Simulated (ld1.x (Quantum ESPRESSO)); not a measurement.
# Pseudopotential generation for platinum: PAW, PBE

Task: generate the file, and judge it by its errors in other configurations, its logarithmic derivatives, its ghosts and its cutoff.

The numbers are computed with ld1.x (Quantum ESPRESSO) 7.5 (PBE, scalar-relativistic, spin-unpolarised reference atom).

## Step 1: Starting point

The settings as typed:

```json
{
 "element": "platinum (Pt, Z = 78)",
 "type": "PAW",
 "frozen core": "[Kr] 4d10 4f14 5s2",
 "valence charge": "16",
 "reference configuration": "5p6 5d9 6s0.5 6p0 (charge +0.5)",
 "partial waves": "6s (bound): rcut 1.80, rcutus 2.50 bohr; 6s channel at -0.35 Ry: rcut 1.80, rcutus 2.50 bohr; 5p (bound): rcut 1.65, rcutus 1.75 bohr; 6p (bound, empty): rcut 1.65, rcutus 1.75 bohr; 5d (bound): rcut 1.40, rcutus 1.65 bohr; 5d channel at 2.65 Ry: rcut 1.40, rcutus 1.65 bohr",
 "local potential": "all-electron potential smoothed inside 1.60 bohr (lloc = -1)",
 "core correction": "a·sin(br)/r model core, default radius (core density twice the valence density)",
 "augmentation charge": "BESSEL, radius 1.45 bohr"
}
```

## Step 2: The generation run

Pt.in reads:

```
 &input
   title='Pt', zed=78., rel=1, dft='PBE', iswitch=3,
   config='[Xe] 4f14 5d9 6s0.5 6p0',
   nld=3, rlderiv=2.70, eminld=-6.0, emaxld=5.0, deld=0.02
 /
 &inputp
   pseudotype=3, lpaw=.true., tm=.true., lloc=-1, rcloc=1.60,
   nlcc=.true.,
   which_augfun='BESSEL', rmatch_augfun=1.45,
   file_pseudopw='Pt.UPF', file_wfcaegen='ae.wfc', file_wfcncgen='nc.wfc', file_beta='beta', file_chi='chi', file_wfcusgen='us.wfc'
 /
6
6S  1  0   0.50   0.00  1.80  2.50  0.0
6S  1  0   0.00  -0.35  1.80  2.50  0.0
5P  2  1   6.00   0.00  1.65  1.75  0.0
6P  3  1   0.00   0.00  1.65  1.75  0.0
5D  3  2   9.00   0.00  1.40  1.65  0.0
5D  3  2   0.00   2.65  1.40  1.65  0.0
 &test
   configts(1)='5p6 5d9 6s0.5 6p0'
 /
```

On the command line:

```bash
ld1.x < Pt.in > Pt.out
```

Output in Pt.out (without the banner and most projector matrices):

```text
     Program LD1 v.7.5
     --------------------------- All-electron run ----------------------------

     Pt
     scalar relativistic calculation

     atomic number is 78.00
     dft =PBE   lsd =0 sic =0 latt =0  beta=0.20 tr2=1.0E-14
     Exchange-correlation= PBE
                           (   1   4   3   4   0   0   0)
     mesh =1277 r(mesh) =  98.81913 a.u. xmin = -7.00 dx = 0.01250
     1 Ry =  13.60569312 eV, c = 137.03599908

     n l     nl                  e(Ry)          e(Ha)          e(eV)
     1 0     1S 1( 2.00)     -5765.4696     -2882.7348    -78443.2106
     2 0     2S 1( 2.00)     -1013.0592      -506.5296    -13783.3722
     2 1     2P 1( 6.00)      -877.8661      -438.9331    -11943.9770
     3 0     3S 1( 2.00)      -238.1816      -119.0908     -3240.6264
     3 1     3P 1( 6.00)      -198.8194       -99.4097     -2705.0759
     4 0     4S 1( 2.00)       -51.4095       -25.7047      -699.4616
     4 1     4P 1( 6.00)       -38.5038       -19.2519      -523.8713
     3 2     3D 1(10.00)      -156.1769       -78.0885     -2124.8955
     5 0     5S 1( 2.00)        -7.7746        -3.8873      -105.7792
     5 1     5P 1( 6.00)        -4.4104        -2.2052       -60.0064
     4 2     4D 1(10.00)       -22.8411       -11.4205      -310.7688
     4 3     4F 1(14.00)        -5.4399        -2.7200       -74.0142
     5 2     5D 1( 9.00)        -0.7411        -0.3706       -10.0836
     6 0     6S 1( 0.50)        -0.6734        -0.3367        -9.1619
     6 1     6P 1( 0.00)        -0.2638        -0.1319        -3.5889

     final scf error:  1.8E-16 reached in  35 iterations

     Etot =  -36826.769265 Ry,  -18413.384633 Ha, -501053.721335 eV

     Ekin =   41083.125527 Ry,   20541.562764 Ha,  558964.398458 eV
     Encl =  -91504.365550 Ry,  -45752.182775 Ha,-1244980.317092 eV
     Eh   =   14302.651923 Ry,    7151.325961 Ha,  194597.492907 eV
     Exc  =    -708.181165 Ry,    -354.090583 Ha,   -9635.295608 eV

     normalization and overlap integrals

     s(1S/1S) =  1.000000  <r> =   0.0171  <r2> =    0.0004  r(max) =   0.0106
     s(2S/2S) =  1.000000  <r> =   0.0723  <r2> =    0.0062  r(max) =   0.0612
     s(2P/2P) =  1.000000  <r> =   0.0652  <r2> =    0.0052  r(max) =   0.0507
     s(3S/3S) =  1.000000  <r> =   0.1871  <r2> =    0.0400  r(max) =   0.1726
     s(3P/3P) =  1.000000  <r> =   0.1882  <r2> =    0.0411  r(max) =   0.1726
     s(4S/4S) =  1.000000  <r> =   0.4150  <r2> =    0.1944  r(max) =   0.3890
     s(4P/4P) =  1.000000  <r> =   0.4419  <r2> =    0.2219  r(max) =   0.4089
     s(3D/3D) =  1.000000  <r> =   0.1704  <r2> =    0.0340  r(max) =   0.1396
     s(5S/5S) =  1.000000  <r> =   0.9527  <r2> =    1.0190  r(max) =   0.8657
     s(5P/5P) =  1.000000  <r> =   1.1051  <r2> =    1.3832  r(max) =   0.9810
     s(4D/4D) =  1.000000  <r> =   0.4682  <r2> =    0.2534  r(max) =   0.4193
     s(4F/4F) =  1.000000  <r> =   0.5162  <r2> =    0.3248  r(max) =   0.3842
     s(5D/5D) =  1.000000  <r> =   1.6717  <r2> =    3.3685  r(max) =   1.2596
     s(6S/6S) =  1.000000  <r> =   2.8091  <r2> =    9.0175  r(max) =   2.3532
     s(6P/6P) =  1.000000  <r> =   4.1411  <r2> =   19.8966  r(max) =   3.2979

     ------------------------ End of All-electron run ------------------------

     --------------------- Generating PAW atomic setup --------------------

      Generating local potential from pseudized AE potential:
      Matching radius rcloc =   1.6000

      Local pseudo, rcloc= 1.597 Estimated cut-off energy=     9.85 Ry

      Computing core charge for nlcc:

       r > 0.80 : true rho core
       r < 0.80 : rho core = a sin(br)/r    a=  39.31  b=   3.26

      Integrated core pseudo-charge :  13.82
      Wfc-us  6S rcutus= 2.505  Estimated cut-off energy=     7.26 Ry
      Wfc-us  6S rcutus= 2.505  Estimated cut-off energy=     7.78 Ry
      Wfc-us  5P rcutus= 1.765  Estimated cut-off energy=    27.62 Ry
      Wfc-us  6P rcutus= 1.765  Estimated cut-off energy=    50.96 Ry
      Wfc-us  5D rcutus= 1.638  Estimated cut-off energy=    42.61 Ry
      Wfc-us  5D rcutus= 1.638  Estimated cut-off energy=    62.63 Ry

     Required augmentation: BESSEL   radius:    1.450000
     Suggested rho cutoff for augmentation:  46.36 Ry

     Estimated PAW energy = -857.489116 Ryd

     The PAW screened D coefficients
     1.88865     1.53065     0.00000     0.00000     0.00000     0.00000
     1.53065     1.24108     0.00000     0.00000     0.00000     0.00000
     0.00000     0.00000     0.21063     1.16230     0.00000     0.00000
     0.00000     0.00000     1.16230     0.41099     0.00000     0.00000
     0.00000     0.00000     0.00000     0.00000     0.05005     0.08962
     0.00000     0.00000     0.00000     0.00000     0.08962     0.06796

     The PAW descreened D coefficients (US)
    -0.78943    -0.63431     0.00000     0.00000     0.00000     0.00000
    -0.63431    -0.50946     0.00000     0.00000     0.00000     0.00000
     0.00000     0.00000     1.59112    -0.83892     0.00000     0.00000
     0.00000     0.00000    -0.83892    -1.03691     0.00000     0.00000
     0.00000     0.00000     0.00000     0.00000     0.10096     0.01856
     0.00000     0.00000     0.00000     0.00000     0.01856    -0.13313

     ------------------- End of pseudopotential generation -------------------

     [... the all-electron block is printed once more ...]


     Computing logarithmic derivative in   2.68334
     Computing logarithmic derivative in   2.68334
     Computing the partial wave expansion
     R is outside the sphere for l=    0 j= 0.00
     R is outside the sphere for l=    0 j= 0.00
     R is outside the sphere for l=    1 j= 0.00
     R is outside the sphere for l=    1 j= 0.00
     R is outside the sphere for l=    2 j= 0.00
     R is outside the sphere for l=    2 j= 0.00

     ---------------------- Testing the pseudopotential ----------------------

     Pt
     scalar relativistic calculation

     atomic number is 78.00   valence charge is 16.00
     dft = SLA  PW   PBX  PBC   lsd =0 sic =0 latt =0  beta=0.20 tr2=1.0E-14
     mesh =1277 r(mesh) =  98.81913 xmin = -7.00 dx = 0.01250

     n l     nl             e AE (Ry)        e PS (Ry)    De AE-PS (Ry)
     2 1     5P   1( 6.00)       -4.41039       -4.41039        0.00000
     3 2     5D   1( 9.00)       -0.74113       -0.74114        0.00001
     1 0     6S   1( 0.50)       -0.67339       -0.67339        0.00000
     3 1     6P   1( 0.00)       -0.26378       -0.26378       -0.00000

     eps = 4.8E-16  iter =  4

     Etot =  -36826.769265 Ry,  -18413.384633 Ha, -501053.721335 eV
     Etotps =  -857.489141 Ry,    -428.744571 Ha,  -11666.734111 eV

     Ekin =     323.729969 Ry,     161.864985 Ha,    4404.570614 eV
     Encl =    -621.865390 Ry,    -310.932695 Ha,   -8460.909661 eV
     Ehrt =     148.827439 Ry,      74.413719 Ha,    2024.900457 eV
     Ecxc =    -708.181159 Ry,    -354.090579 Ha,   -9635.295521 eV
     (Ecc =     -33.865140 Ry,     -16.932570 Ha,    -460.758709 eV)

     ---------------------- End of pseudopotential test ----------------------
```

It took 2.8 s on 1 thread of Neoverse-V1, shared host. (Generation and the later configuration tests together.)

All-electron and pseudo partial waves u(r) = r·R(r), from the program's wave files:

```csv
r (bohr),5p AE,5p PS,5d AE,5d PS
0.125,0.3912,0.0399,0.2495,0.0042
0.250,-0.2639,0.1528,-0.2163,0.0322
0.375,-0.5774,0.3199,-0.3919,0.1000
0.500,-0.1245,0.5141,-0.1861,0.2110
0.625,0.4583,0.7047,0.1332,0.3549
0.750,0.8712,0.8633,0.4191,0.5109
0.875,1.0742,0.9688,0.6268,0.6544
1.000,1.1156,1.0103,0.7563,0.7645
1.125,1.0568,0.9891,0.8226,0.8300
1.250,0.9464,0.9159,0.8431,0.8510
1.375,0.8170,0.8089,0.8328,0.8378
1.500,0.6879,0.6876,0.8031,0.8042
1.625,0.5691,0.5695,0.7618,0.7618
1.750,0.4648,0.4648,0.7146,0.7146
1.875,0.3759,0.3759,0.6649,0.6649
2.000,0.3018,0.3018,0.6151,0.6151
2.125,0.2410,0.2410,0.5666,0.5666
2.250,0.1915,0.1915,0.5203,0.5203
2.375,0.1517,0.1517,0.4765,0.4765
2.500,0.1197,0.1197,0.4355,0.4355
2.625,0.0943,0.0943,0.3975,0.3975
2.750,0.0741,0.0741,0.3623,0.3623
2.875,0.0581,0.0581,0.3299,0.3299
3.000,0.0455,0.0455,0.3002,0.3002
3.125,0.0356,0.0356,0.2729,0.2729
3.250,0.0278,0.0278,0.2480,0.2480
```

## Step 3: Testing the new file in other configurations

Pt.test.in reads:

```
 &input
   title='Pt', zed=78., rel=1, dft='PBE', iswitch=2,
   config='[Xe] 4f14 5d9 6s0.5 6p0'
 /
 &test
   file_pseudo='Pt.UPF', nconf=8,
   configts(1)='5p6 5d9 6s0.5 6p0',
   configts(2)='5p6 5d9 6s1 6p0',
   configts(3)='5p6 5d9 6s0 6p0',
   configts(4)='5p6 5d8 6s0 6p0',
   configts(5)='5p6 5d9.5 6s0.5 6p0',
   configts(6)='5p6 5d8 6s1 6p0',
   configts(7)='5p6 5d8 6s1 6p1',
   configts(8)='5p6 5d9 6s0 6p1'
 /
```

On the command line:

```bash
ld1.x < Pt.test.in > Pt.test.out
```

Pt.test.out, the pseudopotential blocks:

```text
     ---------------------- Testing the pseudopotential ----------------------

     Pt
     scalar relativistic calculation

     atomic number is 78.00   valence charge is 16.00
     dft =SLA  PW   PBX  PBC   lsd =0 sic =0 latt =0  beta=0.20 tr2=1.0E-14
     mesh =1277 r(mesh) =  98.81913 xmin = -7.00 dx = 0.01250

     n l     nl             e AE (Ry)        e PS (Ry)    De AE-PS (Ry)
     2 1     5P   1( 6.00)       -4.41039       -4.41039        0.00000
     3 2     5D   1( 9.00)       -0.74113       -0.74114        0.00001
     1 0     6S   1( 0.50)       -0.67339       -0.67339        0.00000
     3 1     6P   1( 0.00)       -0.26378       -0.26378       -0.00000

     eps = 4.8E-16  iter =  4

     Etot =  -36826.769265 Ry,  -18413.384633 Ha, -501053.721335 eV
     Etotps =  -857.489141 Ry,    -428.744571 Ha,  -11666.734111 eV

     Ekin =     323.729969 Ry,     161.864985 Ha,    4404.570614 eV
     Encl =    -621.865390 Ry,    -310.932695 Ha,   -8460.909661 eV
     Ehrt =     148.827439 Ry,      74.413719 Ha,    2024.900457 eV
     Ecxc =    -708.181159 Ry,    -354.090579 Ha,   -9635.295521 eV
     (Ecc =     -33.865140 Ry,     -16.932570 Ha,    -460.758709 eV)

     ---------------------- End of pseudopotential test ----------------------

     ---------------------- Testing the pseudopotential ----------------------

     Pt
     [...]
     n l     nl             e AE (Ry)        e PS (Ry)    De AE-PS (Ry)
     2 1     5P   1( 6.00)       -4.11726       -4.11756        0.00029
     3 2     5D   1( 9.00)       -0.45135       -0.45132       -0.00003
     1 0     6S   1( 1.00)       -0.41593       -0.41630        0.00037
     3 1     6P   1( 0.00)       -0.06177       -0.06169       -0.00007

     eps = 9.8E-15  iter = 15

     Etot =  -36827.040744 Ry,  -18413.520372 Ha, -501057.414987 eV
     Etotps =  -857.760797 Ry,    -428.880399 Ha,  -11670.430177 eV
     dEtot_ae =      -0.271478 Ry
     dEtot_ps =      -0.271656 Ry,   Delta E=       0.000178 Ry

     [...]
     ---------------------- End of pseudopotential test ----------------------

     ---------------------- Testing the pseudopotential ----------------------

     Pt
     [...]
     n l     nl             e AE (Ry)        e PS (Ry)    De AE-PS (Ry)
     2 1     5P   1( 6.00)       -4.72626       -4.72578       -0.00048
     3 2     5D   1( 9.00)       -1.05131       -1.05117       -0.00014
     1 0     6S   1( 0.00)       -0.94666       -0.94587       -0.00079
     3 1     6P   1( 0.00)       -0.48931       -0.48931        0.00001

     eps = 3.2E-15  iter = 12

     Etot =  -36826.365005 Ry,  -18413.182502 Ha, -501048.221089 eV
     Etotps =  -857.084964 Ry,    -428.542482 Ha,  -11661.235004 eV
     dEtot_ae =       0.404261 Ry
     dEtot_ps =       0.404177 Ry,   Delta E=       0.000084 Ry

     [...]
     ---------------------- End of pseudopotential test ----------------------

     ---------------------- Testing the pseudopotential ----------------------

     Pt
     [...]
     n l     nl             e AE (Ry)        e PS (Ry)    De AE-PS (Ry)
     2 1     5P   1( 6.00)       -5.64791       -5.64845        0.00054
     3 2     5D   1( 8.00)       -1.90197       -1.90225        0.00028
     1 0     6S   1( 0.00)       -1.62679       -1.62544       -0.00135
     3 1     6P   1( 0.00)       -1.05468       -1.05475        0.00007

     eps = 8.0E-15  iter = 19

     Etot =  -36824.897554 Ry,  -18412.448777 Ha, -501028.255408 eV
     Etotps =  -855.617312 Ry,    -427.808656 Ha,  -11641.266571 eV
     dEtot_ae =       1.871711 Ry
     dEtot_ps =       1.871830 Ry,   Delta E=      -0.000119 Ry

     [...]
     ---------------------- End of pseudopotential test ----------------------

     ---------------------- Testing the pseudopotential ----------------------

     Pt
     [...]
     n l     nl             e AE (Ry)        e PS (Ry)    De AE-PS (Ry)
     2 1     5P   1( 6.00)       -4.03027       -4.03011       -0.00016
     3 2     5D   1( 9.50)       -0.38728       -0.38723       -0.00005
     1 0     6S   1( 0.50)       -0.38679       -0.38684        0.00005
     3 1     6P   1( 0.00)       -0.05090       -0.05092        0.00002

     eps = 9.0E-15  iter = 10

     Etot =  -36827.049767 Ry,  -18413.524884 Ha, -501057.537761 eV
     Etotps =  -857.769598 Ry,    -428.884799 Ha,  -11670.549914 eV
     dEtot_ae =      -0.280502 Ry
     dEtot_ps =      -0.280456 Ry,   Delta E=      -0.000046 Ry

     [...]
     ---------------------- End of pseudopotential test ----------------------

     ---------------------- Testing the pseudopotential ----------------------

     Pt
     [...]
     n l     nl             e AE (Ry)        e PS (Ry)    De AE-PS (Ry)
     2 1     5P   1( 6.00)       -4.93925       -4.94046        0.00121
     3 2     5D   1( 8.00)       -1.21272       -1.21305        0.00033
     1 0     6S   1( 1.00)       -1.02650       -1.02709        0.00059
     3 1     6P   1( 0.00)       -0.53658       -0.53653       -0.00006

     eps = 9.2E-15  iter = 14

     Etot =  -36826.219990 Ry,  -18413.109995 Ha, -501046.248059 eV
     Etotps =  -856.939890 Ry,    -428.469945 Ha,  -11659.261166 eV
     dEtot_ae =       0.549276 Ry
     dEtot_ps =       0.549251 Ry,   Delta E=       0.000024 Ry

     [...]
     ---------------------- End of pseudopotential test ----------------------

     ---------------------- Testing the pseudopotential ----------------------

     Pt
     [...]
     n l     nl             e AE (Ry)        e PS (Ry)    De AE-PS (Ry)
     2 1     5P   1( 6.00)       -4.45626       -4.45729        0.00103
     3 2     5D   1( 8.00)       -0.73195       -0.73221        0.00026
     1 0     6S   1( 1.00)       -0.58012       -0.58050        0.00038
     3 1     6P   1( 1.00)       -0.15448       -0.15443       -0.00005

     eps = 5.4E-16  iter = 11

     Etot =  -36826.558011 Ry,  -18413.279005 Ha, -501050.847068 eV
     Etotps =  -857.278024 Ry,    -428.639012 Ha,  -11663.861715 eV
     dEtot_ae =       0.211255 Ry
     dEtot_ps =       0.211117 Ry,   Delta E=       0.000138 Ry

     [...]
     ---------------------- End of pseudopotential test ----------------------

     ---------------------- Testing the pseudopotential ----------------------

     Pt
     [...]
     n l     nl             e AE (Ry)        e PS (Ry)    De AE-PS (Ry)
     2 1     5P   1( 6.00)       -4.26994       -4.26948       -0.00046
     3 2     5D   1( 9.00)       -0.59640       -0.59627       -0.00012
     1 0     6S   1( 0.00)       -0.52392       -0.52318       -0.00074
     3 1     6P   1( 1.00)       -0.13489       -0.13490        0.00001

     eps = 8.6E-15  iter = 11

     Etot =  -36826.669673 Ry,  -18413.334837 Ha, -501052.366315 eV
     Etotps =  -857.389785 Ry,    -428.694893 Ha,  -11665.382305 eV
     dEtot_ae =       0.099592 Ry
     dEtot_ps =       0.099356 Ry,   Delta E=       0.000236 Ry

     [...]
     ---------------------- End of pseudopotential test ----------------------
```

Excitation and ionisation energies from 5p6 5d9 6s0.5 6p0, with the error of the potential.

| valence configuration | charge | ΔE all-electron (eV) | error AE − PS (meV) |
| --- | --- | --- | --- |
| 5p6 5d9 6s1 6p0 | 0 | -3.694 | +2.4 |
| 5p6 5d9 6s0 6p0 | +1 | 5.500 | +1.1 |
| 5p6 5d8 6s0 6p0 | +2 | 25.466 | -1.6 |
| 5p6 5d9.5 6s0.5 6p0 | 0 | -3.816 | -0.6 |
| 5p6 5d8 6s1 6p0 | +1 | 7.473 | +0.3 |
| 5p6 5d8 6s1 6p1 | 0 | 2.874 | +1.9 |
| 5p6 5d9 6s0 6p1 | 0 | 1.355 | +3.2 |

## Step 4: Logarithmic derivatives

Taken from the files of the generation run. The phase is arctan(r·u′/u) with u = r·R, unwrapped, with energies in Ry. A pole is an energy at which the radial function vanishes at the test radius. The pseudo phase is shifted by a multiple of π to meet the all-electron one at the reference energy. Levels narrower than the energy grid can be missing from the poles. Left out: p, d, where the overlap operator is not positive , so their phases aren't trusted. The last column is the largest difference on the grid between −1 and +1 Ry.

| channel | radius (bohr) | reference (Ry) | poles AE | poles PS | window around the reference with phases within 0.05 rad (Ry) | largest difference near zero (rad) |
| --- | --- | --- | --- | --- | --- | --- |
| s | 2.68 | -0.67 | 1.16 | 1.15 | below 3.8 | 0.000 |

Phases (rad) along the scan:

```csv
E (Ry),s AE,s PS
-6.00,1.401,1.400
-5.48,1.391,1.390
-4.96,1.378,1.377
-4.44,1.362,1.362
-3.92,1.342,1.342
-3.40,1.316,1.315
-2.88,1.277,1.277
-2.36,1.216,1.216
-1.84,1.102,1.102
-1.32,0.818,0.818
-0.80,-0.162,-0.162
-0.28,-1.117,-1.117
0.24,-1.397,-1.397
0.76,-1.515,-1.515
1.28,-1.585,-1.586
1.80,-1.638,-1.640
2.32,-1.687,-1.690
2.84,-1.741,-1.748
3.36,-1.812,-1.831
3.88,-1.927,-1.990
4.40,-2.175,-2.471
4.92,-2.909,-3.818
```

## Step 5: Cutoff and ghost test in a Bessel basis

This step uses the generator's waves and projectors in a separate script. Basis: spherical Bessel functions vanishing at 20 bohr, q² up to the cutoff; potential fixed at the reference.

No cutoffs are read. The overlap operator is not positive in p, d (lowest eigenvalue -0.145), so the test is not defined there. Ghost test: ghost state, bound below the all-electron valence or empty levels of the same l: s at -141.2 eV (p, d not tested).

## Step 6: Results

```
                                                quantity                          value
                                                 cutoffs                 not determined
                                            bound ghosts                s at -141.15 eV
                            largest test error (AE − PS)  +3.2 meV, for 5p6 5d9 6s0 6p1
largest phase difference near zero energy, channels read                      0.000 rad
         lowest eigenvalue of the overlap (Bessel basis)                     -0.145 (p)
```

A bound ghost (s) makes it unfit for use: electrons can fall into a state that the atom doesn't have. The overlap operator is not positive definite in p, d, so a plane-wave run would break down once the basis is large enough. By total energies transferability is very good: the largest error is 3.2 meV on 1.4 eV, for 5p6 5d9 6s0 6p1. Atomic tests can pass in spite of a ghost, since they solve only for the levels asked. No cutoffs are read. Near zero energy the phases of the channels with partial waves that could be evaluated agree within 0.001 rad.
